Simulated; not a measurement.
# ScAgSe2: the cost of one run

Computed with an electronic-structure code (DFT PBE, scalar-relativistic, plane waves, PAW, unless a step's input says otherwise).

1 further run of the same task is left out (set aside as unsound or not needed).

### 1 The system as given

Symmetry: P6_3/mmc, No. 194, hexagonal system. The conventional cell has a = 3.522 Å, b = 3.522 Å, c = 15.761 Å, α = 90.00°, β = 90.00°, γ = 120.00°. Around Sc (site symmetry -6m2) lie 6 Se at 3.29 Å and 6 Sc at 3.52 Å. Ag (site symmetry -3m) is surrounded by 6 Se at 2.44 Å. Se (site symmetry 3m) is surrounded by 3 Ag at 2.44 Å and 3 Sc at 3.29 Å.

Structure file:

```cif
data_structure
_symmetry_space_group_name_H-M 'P 1'
_symmetry_Int_Tables_number 1
_cell_length_a 3.5216
_cell_length_b 3.5216
_cell_length_c 15.7612
_cell_angle_alpha 90.000
_cell_angle_beta 90.000
_cell_angle_gamma 120.000
_cell_volume 169.28
loop_
_atom_site_label
_atom_site_type_symbol
_atom_site_fract_x
_atom_site_fract_y
_atom_site_fract_z
_atom_site_occupancy
Sc1 Sc 0.33333 0.66667 0.75000 1
Sc2 Sc 0.66667 0.33333 0.25000 1
Ag1 Ag 0.00000 0.00000 0.50000 1
Ag2 Ag 0.00000 0.00000 0.00000 1
Se1 Se 0.33333 0.66667 0.41400 1
Se2 Se 0.66667 0.33333 0.91400 1
Se3 Se 0.66667 0.33333 0.58600 1
Se4 Se 0.33333 0.66667 0.08600 1
```

(A quick probe on a coarse mesh, which set the mesh and smearing, is not shown.)

### 3 A loose first relaxation

input.yaml

```yaml
crystal:
  lattice:
    - [3.5216326532, 0.0, 0.0]
    - [-1.7608163266, 3.0498233405, 0.0]
    - [0.0, 0.0, 15.7611531334]
  atoms:
    - { symbol: Sc, position: [0.3333333333, 0.6666666667, 0.75] }
    - { symbol: Sc, position: [0.6666666667, 0.3333333333, 0.25] }
    - { symbol: Ag, position: [0.0, 0.0, 0.5] }
    - { symbol: Ag, position: [0.0, 0.0, 0.0] }
    - { symbol: Se, position: [0.3333333333, 0.6666666667, 0.414] }
    - { symbol: Se, position: [0.6666666667, 0.3333333333, 0.914] }
    - { symbol: Se, position: [0.6666666667, 0.3333333333, 0.586] }
    - { symbol: Se, position: [0.3333333333, 0.6666666667, 0.086] }
basis:
  ecutwfc: 420
kpoints:
  mp_grid: { grid: [6, 6, 1] }
hamiltonian:
  xc: pbe
scf:
  occupations: { method: gaussian, width: 0.1 }
  lower_state_search: "off"
output:
  forces: true
  stress: true
  eigenvalues: true
relax:
  adjacent_minimum: "off"
  f_tol: 0.04
  max_steps: 70
  cell: { stress_tol: 0.4 }
```

Command:

```console
dft run input.yaml --threads 1 --pin off --max-ram 2560MiB --backend cpu --events-out ev --progress --plain --runs-dir out
```

**Question.** How long does this run take on 1 thread of Arm Neoverse V1, shared host, and how much memory does it need?

About 58 s, with a peak of 0.49 GiB.
